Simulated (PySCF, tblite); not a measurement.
# C4H11GaGeO: geometry, infrared bands and NMR shifts

Wanted: the infrared bands and NMR shifts of C4H11GaGeO (`C=C[C@@](C)([GeH3])[O][GaH2]`), by calculation.

The runs use tblite 0.8.0 and PySCF 2.14.0, with density-fitted response routines of our own; the level of theory stands in each step. All values are computed, except where a source is named. Atoms are numbered from 0 throughout.

## Step 1: The molecule as given

18 atoms, charge 0, multiplicity 1; geometry from: force field or distance geometry start.

Bonds of the start (Å): C0–C1 1.34, C1–C2 1.50, C2–C3 1.53, C2–Ge4 1.94, C2–O5 1.35, O5–Ga6 1.67, C0–H7 1.09, C0–H8 1.07, C1–H9 1.07, C3–H10 1.12, C3–H11 1.11, C3–H12 1.12, Ge4–H13 1.54, Ge4–H14 1.54, Ge4–H15 1.54, Ga6–H16 1.67, Ga6–H17 1.66.

## Step 2: Relaxing the molecule with GFN2-xTB

What the job is given:

```
{"job": {"kind": "relax", "xc": "GFN2-xTB", "basis": "xTB"}, "charge": 0, "multiplicity": 1}
C      1.651300    -1.658200    -0.574800
C      0.322100    -1.500700    -0.569600
C     -0.188200    -0.157700    -0.144500
C     -1.224600     0.338300    -1.159800
Ge    -1.087400    -0.339200     1.563400
O      0.849900     0.701600    -0.166600
Ga     1.499300     2.220100     0.047600
H      2.240700    -0.784200    -0.282100
H      2.163700    -2.560500    -0.843600
H     -0.316300    -2.323400    -0.828600
H     -0.939000    -0.015700    -2.185200
H     -1.315400     1.448100    -1.124500
H     -2.213100    -0.133100    -0.910400
H     -0.350600     0.431300     2.668300
H     -1.226300    -1.826200     1.941600
H     -2.496100     0.266300     1.431100
H      0.233200     3.264800    -0.259200
H      2.388000     2.634900     1.385500
```

Launch:

```
OMP_NUM_THREADS=1 python probes_run.py task.json out
```

The driver reads the jobs from task.json and runs them one after another.

The log of the run:

```text
step      E/eV     max force
  0    -579.60407    2.047
  1    -579.83436    1.749
  2    -579.99329    1.200
  3    -580.07385    0.780
  4    -580.17221    0.764
  5    -580.24470    0.983
  6    -580.31323    0.904
  7    -580.37143    0.651
  8    -580.41278    0.552
  9    -580.44222    0.368
 10    -580.45876    0.252
 11    -580.47098    0.316
 12    -580.48549    0.341
 13    -580.49904    0.324
 14    -580.50950    0.230
 15    -580.51734    0.183
 16    -580.52314    0.205
 17    -580.52793    0.177
 18    -580.53239    0.169
 19    -580.53687    0.168
 20    -580.54141    0.197
 21    -580.54534    0.168
 22    -580.54861    0.139
 23    -580.55184    0.127
 24    -580.55533    0.118
 25    -580.55879    0.149
 26    -580.56170    0.122
 27    -580.56438    0.115
 28    -580.56800    0.143
 29    -580.57392    0.196
 30    -580.58190    0.255
 31    -580.58967    0.251
 32    -580.59616    0.174
 33    -580.60040    0.163
 34    -580.60242    0.186
 35    -580.60509    0.129
 36    -580.60718    0.108
 37    -580.60974    0.125
 38    -580.61151    0.127
 39    -580.61489    0.132
 40    -580.61793    0.141
 41    -580.62100    0.154
 42    -580.62398    0.148
 43    -580.62692    0.129
 44    -580.62890    0.137
 45    -580.63090    0.085
 46    -580.63246    0.091
 47    -580.63397    0.101
 48    -580.63606    0.122
 49    -580.63834    0.104
 50    -580.64005    0.104
 51    -580.64110    0.085
 52    -580.64190    0.070
 53    -580.64278    0.075
 54    -580.64366    0.071
 55    -580.64440    0.072
 56    -580.64511    0.077
 57    -580.64603    0.088
 58    -580.64735    0.099
 59    -580.64896    0.089
 60    -580.65060    0.081
 61    -580.65215    0.080
 62    -580.65374    0.086
 63    -580.65570    0.097
 64    -580.65793    0.105
 65    -580.65984    0.120
 66    -580.66156    0.144
 67    -580.66348    0.127
 68    -580.66620    0.113
 69    -580.66854    0.120
 70    -580.67222    0.141
 71    -580.67590    0.154
 72    -580.67943    0.119
 73    -580.68171    0.147
 74    -580.68324    0.182
 75    -580.68607    0.134
 76    -580.68943    0.117
 77    -580.69302    0.111
 78    -580.69480    0.104
 79    -580.69668    0.077
 80    -580.69789    0.088
 81    -580.69927    0.083
 82    -580.70073    0.080
 83    -580.70210    0.092
 84    -580.70319    0.099
 85    -580.70470    0.105
 86    -580.70643    0.095
 87    -580.70761    0.070
 88    -580.70838    0.065
 89    -580.70913    0.072
 90    -580.71003    0.090
 91    -580.71105    0.092
 92    -580.71195    0.063
 93    -580.71262    0.071
 94    -580.71318    0.064
 95    -580.71399    0.068
 96    -580.71487    0.074
 97    -580.71581    0.070
 98    -580.71680    0.073
 99    -580.71791    0.081
100    -580.71896    0.075
101    -580.71977    0.075
102    -580.72034    0.066
103    -580.72086    0.061
104    -580.72142    0.066
105    -580.72211    0.095
106    -580.72294    0.094
107    -580.72391    0.077
108    -580.72489    0.071
109    -580.72584    0.071
110    -580.72690    0.110
111    -580.72831    0.130
112    -580.73005    0.103
113    -580.73183    0.110
114    -580.73328    0.133
115    -580.73446    0.111
116    -580.73580    0.086
117    -580.73792    0.081
118    -580.73969    0.078
119    -580.74155    0.090
120    -580.74297    0.118
121    -580.74449    0.103
122    -580.74642    0.099
123    -580.74947    0.089
124    -580.75113    0.094
125    -580.75295    0.102
126    -580.75440    0.127
127    -580.75577    0.123
128    -580.75694    0.104
129    -580.75847    0.082
130    -580.76079    0.091
131    -580.76190    0.083
132    -580.76353    0.084
133    -580.76498    0.088
134    -580.76627    0.070
135    -580.76729    0.097
136    -580.76825    0.079
137    -580.76920    0.085
138    -580.77050    0.079
139    -580.77135    0.059
140    -580.77200    0.079
141    -580.77246    0.057
142    -580.77292    0.046
143    -580.77339    0.049
144    -580.77382    0.060
145    -580.77425    0.065
146    -580.77471    0.069
147    -580.77545    0.065
148    -580.77635    0.088
149    -580.77727    0.073
150    -580.77807    0.051
151    -580.77878    0.048
152    -580.77950    0.060
153    -580.78045    0.074
154    -580.78162    0.077
155    -580.78274    0.056
156    -580.78344    0.043
157    -580.78343    0.100
158    -580.78403    0.035
159    -580.78420    0.027
160    -580.78456    0.030
161    -580.78480    0.041
162    -580.78511    0.038
163    -580.78535    0.030
164    -580.78559    0.031
165    -580.78578    0.028
166    -580.78593    0.027
167    -580.78608    0.025
168    -580.78629    0.031
169    -580.78662    0.038
170    -580.78708    0.051
171    -580.78750    0.041
172    -580.78777    0.033
173    -580.78795    0.030
174    -580.78813    0.039
175    -580.78842    0.042
176    -580.78868    0.035
177    -580.78890    0.026
178    -580.78905    0.029
179    -580.78917    0.019
180    -580.78925    0.017
181    -580.78934    0.020
182    -580.78943    0.022
183    -580.78950    0.016
184    -580.78955    0.014
185    -580.78958    0.014
186    -580.78961    0.017
187    -580.78966    0.021
188    -580.78970    0.019
189    -580.78975    0.013
190    -580.78980    0.012
191    -580.78985    0.014
192    -580.78993    0.019
193    -580.79001    0.020
194    -580.79007    0.015
195    -580.79011    0.011
196    -580.79013    0.009
```

The steps of the relaxation: (not every step is listed)

```csv
step,energy from step 0 (eV),largest force (eV/Å)
0,0.0000,2.0466
1,-0.2303,1.7487
2,-0.3892,1.1995
3,-0.4698,0.7799
4,-0.5681,0.7639
5,-0.6406,0.9831
6,-0.7092,0.9038
7,-0.7674,0.6512
8,-0.8087,0.5522
26,-0.9576,0.1220
44,-1.0248,0.1373
62,-1.0497,0.0863
80,-1.0938,0.0881
98,-1.1127,0.0729
116,-1.1317,0.0858
134,-1.1622,0.0702
152,-1.1754,0.0598
170,-1.1830,0.0512
188,-1.1856,0.0194
191,-1.1858,0.0137
192,-1.1859,0.0187
193,-1.1859,0.0203
194,-1.1860,0.0151
195,-1.1860,0.0114
196,-1.1861,0.0088
```

Close pairs (by a distance rule), those that changed most:

| bond | before (Å) | after (Å) | change (Å) |
| --- | --- | --- | --- |
| Ga6–H17 | 1.659 | 1.544 | -0.115 |
| Ga6–H16 | 1.670 | 1.557 | -0.113 |
| O5–Ga6 | 1.665 | 1.755 | +0.090 |
| C2–Ge4 | 1.939 | 2.009 | +0.071 |
| C2–O5 | 1.348 | 1.412 | +0.064 |
| Ge4–H15 | 1.539 | 1.495 | -0.044 |
| Ge4–H13 | 1.535 | 1.493 | -0.042 |
| Ge4–H14 | 1.541 | 1.504 | -0.036 |

The next job starts from the end point, and lists it.

## Step 3: Vibrational analysis with GFN2-xTB

What the job is given:

```
{"job": {"kind": "ir", "xc": "GFN2-xTB", "basis": "xTB"}, "charge": 0, "multiplicity": 1}
C      1.769609    -1.156248    -0.273558
C      0.468479    -1.057407    -0.515728
C     -0.427991    -0.002728     0.035772
C     -1.439560     0.436046    -1.019466
Ge    -1.336662    -0.714769     1.680494
O      0.276234     1.114400     0.535937
Ga     1.586563     1.902253    -0.326568
H      2.274318    -0.486300     0.419197
H      2.373290    -1.943975    -0.692613
H     -0.031813    -1.778228    -1.149936
H     -0.904113     0.878312    -1.865974
H     -2.104411     1.190328    -0.600982
H     -2.031218    -0.409840    -1.366472
H     -0.302775    -0.999044     2.719371
H     -2.126835    -1.974717     1.453999
H     -2.274055     0.325699     2.204457
H      1.793952     1.897969    -1.870035
H      2.428228     2.784566     0.620449
```

The log of the run:

```text
mode    cm-1     km/mol
  1      47.2      3.96
  2      76.4      1.61
  3      96.3      0.67
  4     106.7      0.23
  5     121.3      2.45
  6     138.3      1.27
  7     195.8      0.13
  8     232.0      0.19
  9     248.3      0.34
 10     294.6      3.17
 11     367.3      8.37
 12     391.2     27.31
 13     437.9    154.13
 14     457.3    105.85
 15     473.9     80.06
 16     504.3      7.19
 17     533.6     26.75
 18     588.8      6.56
 19     677.6    546.57
 20     698.3     88.63
 21     741.5    366.83
 22     832.8    126.92
 23     835.5     91.98
 24     846.2     51.91
 25     865.5      4.01
 26     953.6     52.56
 27     975.4     20.94
 28    1000.3     20.95
 29    1076.4     14.70
 30    1112.9     18.55
 31    1181.7     34.18
 32    1270.6      0.23
 33    1384.1      3.67
 34    1385.8      8.66
 35    1461.3      5.42
 36    1478.9      1.96
 37    1648.2    375.55
 38    1658.0     82.60
 39    1725.3    389.57
 40    1941.9    196.97
 41    2048.4    430.08
 42    2085.0    417.89
 43    2935.1     42.38
 44    2965.4     64.50
 45    3005.2     17.95
 46    3010.0     19.18
 47    3046.3     30.60
 48    3108.0     22.05
```

The strongest bands and the atoms that carry them (share of the mass-weighted mode):

```csv
cm⁻¹,km/mol,atoms
438,154.1,"H16 47 %, H17 40 %"
678,546.6,"H16 47 %, H17 43 %"
742,366.8,"H15 29 %, H13 29 %, H14 24 %"
1648,375.6,H16 91 %
1725,389.6,H17 98 %
1942,197.0,"H14 69 %, H15 17 %, H13 13 %"
2048,430.1,"H15 53 %, H14 29 %, H13 17 %"
2085,417.9,"H13 69 %, H15 29 %"
```

## Step 4: Nuclear shieldings: PBE0/pcSseg-1

Same as in step 3 but for these lines:

```diff
@@ -1,2 +1,2 @@
-{"job": {"kind": "ir", "xc": "GFN2-xTB", "basis": "xTB"}, "charge": 0, "multiplicity": 1}
+{"job": {"kind": "nmr", "xc": "PBE0", "basis": "pcSseg-1"}, "charge": 0, "multiplicity": 1}
 C      1.769609    -1.156248    -0.273558
```

Method: GIAO PBE0/pcSseg-1 NMR shielding, non-relativistic, gas phase.

The log of the run:

```text
coarse grid: 67928 points
cycle   1  E = -4234.6409820296  dE = -5.065e-01  |g| = 1.456e+00  |ddm| = 3.981e+00
cycle   2  E = -4234.1443354329  dE =  4.966e-01  |g| = 2.139e+00  |ddm| = 2.169e+00
cycle   3  E = -4234.7956902382  dE = -6.514e-01  |g| = 5.290e-01  |ddm| = 1.821e+00
cycle   4  E = -4234.8467533240  dE = -5.106e-02  |g| = 9.569e-02  |ddm| = 4.421e-01
cycle   5  E = -4234.8477872992  dE = -1.034e-03  |g| = 2.540e-02  |ddm| = 8.386e-02
cycle   6  E = -4234.8478675188  dE = -8.022e-05  |g| = 1.208e-02  |ddm| = 2.482e-02
cycle   7  E = -4234.8478972413  dE = -2.972e-05  |g| = 3.006e-03  |ddm| = 1.096e-02
cycle   8  E = -4234.8478989806  dE = -1.739e-06  |g| = 8.924e-04  |ddm| = 2.955e-03
final grid: 141464 points
cycle   9  E = -4234.8479269533  dE =  1.329e-07  |g| = 1.388e-03  |ddm| = 2.991e-03
cycle  10  E = -4234.8479260860  dE =  8.674e-07  |g| = 2.341e-03  |ddm| = 3.170e-03
cycle  11  E = -4234.8479273714  dE = -1.285e-06  |g| = 1.948e-04  |ddm| = 2.048e-03
cycle  12  E = -4234.8479273781  dE = -6.652e-09  |g| = 1.292e-05  |ddm| = 1.398e-04
cycle  13  E = -4234.8479273781  dE = -2.547e-11  |g| = 1.140e-05  |ddm| = 2.447e-05
converged SCF energy = -4234.8479273781

GIAO shielding tensors (ppm)
atom      isotropic    diamagn.    paramagn.     s11        s22        s33       span
  0 C       75.757     256.471    -180.715    -36.726     89.324    174.672    211.398
  1 C       22.157     259.029    -236.872   -106.671     28.112    145.031    251.703
  2 C      105.345     242.830    -137.485     78.255     97.257    140.524     62.268
  3 C      155.996     248.488     -92.492    132.633    152.782    182.575     49.942
  4 Ge    1520.034    2755.316   -1235.282   1377.491   1506.519   1676.092    298.601
  5 O      177.404     404.243    -226.840    -13.829    249.070    296.971    310.800
  6 Ga    1293.821    2640.468   -1346.647   1198.055   1327.102   1356.307    158.251
  7 H       26.136      33.029      -6.893     21.159     26.153     31.095      9.935
  8 H       26.398      29.876      -3.478     23.945     25.036     30.214      6.269
  9 H       24.606      33.246      -8.640     21.147     24.486     28.185      7.038
 10 H       29.690      31.215      -1.524     25.579     28.748     34.745      9.166
 11 H       29.872      30.942      -1.070     26.192     28.356     35.070      8.878
 12 H       30.080      30.970      -0.890     26.191     27.854     36.193     10.002
 13 H       28.281      29.611      -1.330     21.525     24.369     38.949     17.424
 14 H       27.834      29.351      -1.516     21.047     23.120     39.336     18.290
 15 H       27.872      29.626      -1.754     21.432     23.298     38.886     17.453
 16 H       25.494      28.626      -3.132     19.945     21.160     35.376     15.431
 17 H       26.095      28.669      -2.573     20.366     20.699     37.221     16.855
```

It took 1.8 min on 1 thread of Arm Neoverse N1, shared host; peak memory 0.99 GiB.

Shifts follow as δ = σ(reference) − σ, with reference shieldings (ppm) from runs at the same level and on the same kind of geometry: 1H TMS 31.72, 13C TMS 186.9, 17O H2O 336.1, 73Ge GeMe4 1331. The references are single molecules in the gas phase, so shifts against H2O, NH3, PH3, H3PO4 or CFCl3 are not on the usual liquid scales and can be off by tens of ppm. Atoms listed in one row are averaged.

```csv
atoms,environment,σ (ppm),δ (ppm)
C1,alkene CH,22.2,164.8
C0,terminal =CH2 carbon,75.8,111.2
C2,allylic fully substituted sp3 carbon bonded to Ge and O,105.3,81.6
C3,methyl carbon,156.0,30.9
H9,hydrogen on an alkene CH,24.61,7.11
"H16, H17",hydrogen on a Ga bonded to O,25.79,5.92
H7,hydrogen on a terminal =CH2 carbon,26.14,5.58
H8,hydrogen on a terminal =CH2 carbon,26.40,5.32
"H13, H14, H15",hydrogen on a germanium bonded to C,28.00,3.72
"H10, H11, H12",hydrogen on a methyl carbon,29.88,1.84
Ge4,"germanium bonded to C, 3 H",1520,-189
O5,"oxygen bonded to C, Ga",177.4,158.7
Ga6,"Ga bonded to O, 2 H",1294,–
```

Charges from the same density, by scheme (e):

```csv
atoms,Mulliken,IAO,Hirshfeld,ESP fit
C0,-0.17,-0.33,-0.10,-0.48
C1,-0.12,-0.14,-0.04,-0.19
C2,-0.31,0.03,0.01,0.41
C3,-0.16,-0.42,-0.13,-0.56
Ge4,0.36,0.48,0.29,0.14
O5,-0.72,-0.61,-0.27,-0.54
Ga6,0.60,0.66,0.45,0.81
```

Mayer bond orders: C0–C1 1.93, C1–C2 0.97, C2–C3 0.99, C2–Ge4 0.81, C2–O5 0.84, O5–Ga6 0.80.

The fields below are evaluated on a grid from the run's orbitals.

Frontier orbitals at PBE0/pcSseg-1, with the share of their density that lies nearest to each atom:

| orbital | energy (eV) | lies on |
| --- | --- | --- |
| HOMO | -6.99 | O5 18 %; C0, C2 about 17 % each; Ge4 10 % |
| LUMO | -1.17 | Ga6 33 %; H7, H16, H17 about 13 % each; C1 8 % |

ELF in a plane through or near 4 of the atoms.

Ten even steps from '0' (0.00) to '9' (1.00):
```
0000000000000000000000000000
0000000000000000000000000000
0000000000000000000000000000
0000000000000002552000000000
0000025530000018999200000000
0000689972000139999300000000
0004999995000238997000000000
0006999995100146641000000000
0004999953101468720000000000
0000456531002442663234320000
0000011100003764863489983000
0000000013433565443799997000
0000000168856652013899997000
0000000169856751001699994000
0000000024655651000135420000
0000000001223430000000000000
0000000000001000000000000000
0000000000000000000000000000
0000000000000000000000000000
0000000000000000000000000000
```
The map spans 11.4 Å across and 10.0 Å up, centred on the molecule. Atoms in the plane (x, y in Å): C2 (0.4, 0.2), H11 (1.1, 2.2), H14 (3.1, -1.0), H16 (-2.9, 1.3).

On the surface of density 0.002 e/bohr³ the electrostatic potential runs from -1.25 V near O5 to 1.94 V near Ga6.

## Step 5: Outcome

| quantity | value |
| --- | --- |
| strongest single infrared mode (GFN2-xTB) | 678 cm⁻¹, 547 km/mol |
| zero-point energy (GFN2-xTB) | 76.1 kcal/mol |
| 13C shifts against TMS (PBE0/pcSseg-1) | 164.8, 111.2, 81.6, 30.9 ppm |
| 1H shifts against TMS (PBE0/pcSseg-1, means over atoms taken as alike) | 7.11, 5.92, 5.58, 5.32, 3.72, 1.84 ppm |
| 73Ge shifts against GeMe4 (PBE0/pcSseg-1) | -189 ppm |
| 17O shifts against H2O (PBE0/pcSseg-1) | 158.7 ppm |
| shieldings of Ga (PBE0/pcSseg-1) | Ga6 1293.8 ppm |
| surface potential, least and greatest | -1.25 V and 1.94 V |

Over 196 steps the energy fell by 1.186 eV; of the close pairs, Ga6–H17 changed most, 1.659 to 1.544 Å. All 48 modes are real, so the xTB geometry is a minimum. The strongest single mode, at 678 cm⁻¹, moves mainly H16 and H17. Unscaled tight-binding wavenumbers are off by several per cent, some by more. Its intensities can rank the bands wrongly. The most deshielded carbon is C1 (alkene CH), at 164.8 ppm: the olefinic region. H9 (hydrogen on an alkene CH) lies farthest downfield among hydrogen, at 7.11 ppm; attached to an sp2 carbon and in the plane of the double bond. By nearest atom (PBE0/pcSseg-1), the HOMO sits on O5 18 %; C0, C2 about 17 % each and the LUMO on Ga6 33 %; H7, H16, H17 about 13 % each. Spin-orbit coupling is left out, which matters for shieldings and couplings at and beside the heavy atoms.
